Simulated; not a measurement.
# A P vacancy in chalcopyrite CdSiP2, 63 atoms, charge +3, part 2 of 2

PAW.

## 5. HSE06 single point

File in.yaml:

```yaml
crystal:
  lattice:
    - [11.289455, -0.000062, -0.000028]
    - [-0.000062, 11.289455, -0.000028]
    - [-0.000025, -0.000025, 10.500629]
  atoms:
    - { symbol: Cd, position: [0.004678, 0.003267, 0.002353] }
    - { symbol: Cd, position: [0.990529, 0.497253, 0.994410] }
    - { symbol: Cd, position: [0.497607, 0.006090, 0.008165] }
    - { symbol: Cd, position: [0.499293, 0.508135, 0.982403] }
    - { symbol: Cd, position: [0.997934, 0.248751, 0.249252] }
    - { symbol: Cd, position: [0.997035, 0.752332, 0.257081] }
    - { symbol: Cd, position: [0.500170, 0.258951, 0.247463] }
    - { symbol: Cd, position: [0.498643, 0.744662, 0.254596] }
    - { symbol: Cd, position: [0.250428, 0.004739, 0.753088] }
    - { symbol: Cd, position: [0.255473, 0.500020, 0.740937] }
    - { symbol: Cd, position: [0.757587, 0.009291, 0.753818] }
    - { symbol: Cd, position: [0.756033, 0.487047, 0.763508] }
    - { symbol: Cd, position: [0.239750, 0.238071, 0.489479] }
    - { symbol: Cd, position: [0.248760, 0.752189, 0.507108] }
    - { symbol: Cd, position: [0.753385, 0.245975, 0.500612] }
    - { symbol: Cd, position: [0.771316, 0.768090, 0.484032] }
    - { symbol: Si, position: [0.001562, 0.000436, 0.500578] }
    - { symbol: Si, position: [0.001194, 0.499678, 0.499187] }
    - { symbol: Si, position: [0.501741, 0.005270, 0.498089] }
    - { symbol: Si, position: [0.478799, 0.470906, 0.485382] }
    - { symbol: Si, position: [0.250889, 0.002445, 0.250900] }
    - { symbol: Si, position: [0.249475, 0.498714, 0.251502] }
    - { symbol: Si, position: [0.750709, 0.998492, 0.250825] }
    - { symbol: Si, position: [0.746214, 0.503586, 0.243809] }
    - { symbol: Si, position: [0.251879, 0.254603, 0.999807] }
    - { symbol: Si, position: [0.218982, 0.765114, 0.029731] }
    - { symbol: Si, position: [0.750971, 0.246601, 0.000656] }
    - { symbol: Si, position: [0.748906, 0.752899, 0.002302] }
    - { symbol: Si, position: [0.004235, 0.254831, 0.750200] }
    - { symbol: Si, position: [0.997304, 0.746687, 0.750020] }
    - { symbol: Si, position: [0.502257, 0.241864, 0.747794] }
    - { symbol: Si, position: [0.499595, 0.779048, 0.761688] }
    - { symbol: P, position: [0.149382, 0.128262, 0.125560] }
    - { symbol: P, position: [0.136236, 0.616759, 0.127326] }
    - { symbol: P, position: [0.647088, 0.126714, 0.131066] }
    - { symbol: P, position: [0.640337, 0.626553, 0.119844] }
    - { symbol: P, position: [0.102432, 0.123199, 0.627584] }
    - { symbol: P, position: [0.102756, 0.624187, 0.625784] }
    - { symbol: P, position: [0.609067, 0.121634, 0.624182] }
    - { symbol: P, position: [0.357111, 0.385045, 0.117517] }
    - { symbol: P, position: [0.353467, 0.871546, 0.128858] }
    - { symbol: P, position: [0.850195, 0.373570, 0.125993] }
    - { symbol: P, position: [0.856319, 0.875644, 0.123810] }
    - { symbol: P, position: [0.379351, 0.106431, 0.367765] }
    - { symbol: P, position: [0.370284, 0.602743, 0.380167] }
    - { symbol: P, position: [0.875527, 0.101277, 0.374609] }
    - { symbol: P, position: [0.870917, 0.601150, 0.375763] }
    - { symbol: P, position: [0.123292, 0.394658, 0.373211] }
    - { symbol: P, position: [0.127265, 0.896816, 0.376540] }
    - { symbol: P, position: [0.631481, 0.399835, 0.381515] }
    - { symbol: P, position: [0.621727, 0.893674, 0.374199] }
    - { symbol: P, position: [0.128908, 0.360882, 0.874220] }
    - { symbol: P, position: [0.126324, 0.850425, 0.871653] }
    - { symbol: P, position: [0.622354, 0.345866, 0.876774] }
    - { symbol: P, position: [0.631042, 0.867095, 0.880241] }
    - { symbol: P, position: [0.388976, 0.352040, 0.618856] }
    - { symbol: P, position: [0.395734, 0.881468, 0.621936] }
    - { symbol: P, position: [0.896981, 0.374060, 0.621962] }
    - { symbol: P, position: [0.899346, 0.879748, 0.632438] }
    - { symbol: P, position: [0.375045, 0.146379, 0.877731] }
    - { symbol: P, position: [0.462595, 0.593769, 0.759522] }
    - { symbol: P, position: [0.882552, 0.150348, 0.878288] }
    - { symbol: P, position: [0.867104, 0.648417, 0.871736] }
  symmetry: { detect: false }
kpoints:
  mp_grid: { grid: [1, 1, 1], shift: [0.25, 0.25, 0.25] }
hamiltonian:
  xc: hse06
total_charge: 3
scf:
  occupations: { method: fermi_dirac, width: 0.01 }
output:
  forces: true
  eigenvalues: true
  populations: true
  charged_corrections: { epsilon: 10 }
  eigenstates: { kpoints: [[0.25, 0.25, 0.25]], e_range: [-6.0, 6.0], localisation: true }
```

The run is started by

```sh
$ dft run in.yaml --threads 8 --pin off --max-ram 118750MiB --runs-dir r --events-out ev --progress --plain --backend cuda --devices 0,
```

Only the run's report was kept, not its log:

```csv
item,value
plane waves,26127
k points,1
bands,331
electrons,536
SCF iterations,25
outer exchange loops,3
free energy (eV),-165786.6689
E at zero smearing (eV),-165786.6689
Fermi energy (eV),7.790
largest force (eV/Å),0.499 on atom 61
monopole term (eV),1.665
```

Run time: 32 s. Hardware: 1 × NVIDIA GB300 Max-Q with 8 threads of Arm Neoverse-V2, shared host; peak host memory 4.3 GiB.

Spacing of the frontier levels at the single k point (¼, ¼, ¼): 1.44 eV (7.068 to 8.513 eV).

The states next to the gap (eigenstates.tsv), from the top filled level:

```
level (eV)  spin  filling  atoms sharing it  main element  its share  largest atom
     -0.45  both     2.00              36.7             P       0.72             –
     -0.39  both     2.00              34.5             P       0.72             –
     -0.32  both     2.00              34.6             P       0.72             –
     -0.26  both     2.00              39.2             P       0.73             –
     -0.20  both     2.00              31.6             P       0.73             –
      0.00  both     2.00              12.5             P       0.72    P56 (0.20)
      1.44  both     0.00              12.5            Si       0.49   Si20 (0.22)
      1.76  both     0.00              10.0            Si       0.49   Si26 (0.28)
```

## 6. Summary of results

This closing draws on all 2 parts.

| level | time | top filled to lowest empty (eV) |
| --- | --- | --- |
| PBEsol, relaxation | 10 s (GPU) | 1.10 |
| HSE06 | 32 s (GPU) | 1.73 |
| HSE06, at the band's top | 32 s (GPU) | 1.44 |

```
                   quantity                             value
                 relaxation  7 recorded steps, 1.46 eV gained
              largest shift                     0.66 Å (Si20)
barrier forwards, backwards                     1.86, 1.89 eV
                       jump                       P by 3.83 Å
            band iterations                                11
    top less start by HSE06                           2.03 eV
```

**Reading.** The relaxation lowers the energy by 1.46 eV; the largest shift is 0.66 Å (Si20). The PBEsol barrier is 1.86 eV forwards and 1.89 eV back, about 72 times kT at 300 K, without charge corrections. The cell's size and k points aren't converged for it. The top is a first-order saddle. On the same two geometries HSE06 gives 2.03 eV. At the same k points, PBEsol gives a spacing 0.63 eV smaller than the 1.73 eV of HSE06. In a defect cell this spacing can involve defect levels, so it need not be the gap.
